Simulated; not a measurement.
# SrTlW: properties of a relaxed candidate

Method: DFT PBE, scalar-relativistic, plane waves, PAW.

## (1) Starting point

The structure is tetragonal, space group P4/mmm (No. 123). The conventional cell has a = 4.361 Å, b = 4.361 Å, c = 5.434 Å, α = 90.00°, β = 90.00°, γ = 90.00°. Sr (site symmetry 4/mmm) is surrounded by 4 W at 3.08 Å. Around Tl (site symmetry 4/mmm) lie 2 W at 2.72 Å. Around W (site symmetry 4/mmm) lie 2 Tl at 2.72 Å and 4 Sr at 3.08 Å.

Coordinates:

```cif
data_structure
_symmetry_space_group_name_H-M 'P 1'
_symmetry_Int_Tables_number 1
_cell_length_a 4.3607
_cell_length_b 4.3607
_cell_length_c 5.4341
_cell_angle_alpha 90.000
_cell_angle_beta 90.000
_cell_angle_gamma 90.000
_cell_volume 103.33
loop_
_atom_site_label
_atom_site_type_symbol
_atom_site_fract_x
_atom_site_fract_y
_atom_site_fract_z
_atom_site_occupancy
Sr1 Sr 0.00000 0.00000 0.00000 1
Tl1 Tl 0.50000 0.50000 0.50000 1
W1 W 0.50000 0.50000 0.00000 1
```

The cell was relaxed beforehand at this level, from an invented guess; it needn't be the stable form of this composition. At a tolerance of 0.05 Å it has space group P4/mmm (No. 123); it has 34.44 Å³/atom, an uncorrected energy of +1.59 eV/atom over the elements.

## (2) Static run: bands, density of states and charges

The input, input.yaml:

```yaml
crystal:
  lattice:
    - [4.3607116248, 0.0, 0.0]
    - [0.0, 4.3607116248, 0.0]
    - [0.0, 0.0, 5.4340576959]
  atoms:
    - { symbol: Sr, position: [0.0, 0.0, 0.0] }
    - { symbol: Tl, position: [0.5, 0.5, 0.5] }
    - { symbol: W, position: [0.5, 0.5, 0.0] }
basis:
  ecutwfc: 420
kpoints:
  mp_grid: { grid: [10, 10, 8] }
  band_path:
    path:
      - [[0.0, 0.0, 0.0], [0.0, 0.5, 0.0], [0.5, 0.5, 0.0], [0.0, 0.0, 0.0], [0.0, 0.0, 0.5], [0.0, 0.5, 0.5], [0.5, 0.5, 0.5], [0.0, 0.0, 0.5]]
      - [[0.0, 0.5, 0.0], [0.0, 0.5, 0.5]]
      - [[0.5, 0.5, 0.0], [0.5, 0.5, 0.5]]
    npoints: 14
hamiltonian:
  xc: pbe
scf:
  occupations: { method: gaussian, width: 0.1 }
  n_extra_bands: 7
output:
  forces: true
  stress: true
  eigenvalues: true
  populations: true
  dos: { projected: true, de: 0.02, nscf_kmesh: { grid: [12, 12, 10] } }
  bader: true
  write_density: true
  write_potential: true
  elf: true
  volumetric_format: npy
```

Launch:

```bash
$ dft run input.yaml --threads 1 --pin off --max-ram 2048MiB --backend cpu --events-out ev --progress --plain --runs-dir out
```

What time and memory should one allow on 1 thread of Arm Neoverse V1, shared host?

About 60 s, with a peak of 0.56 GiB.
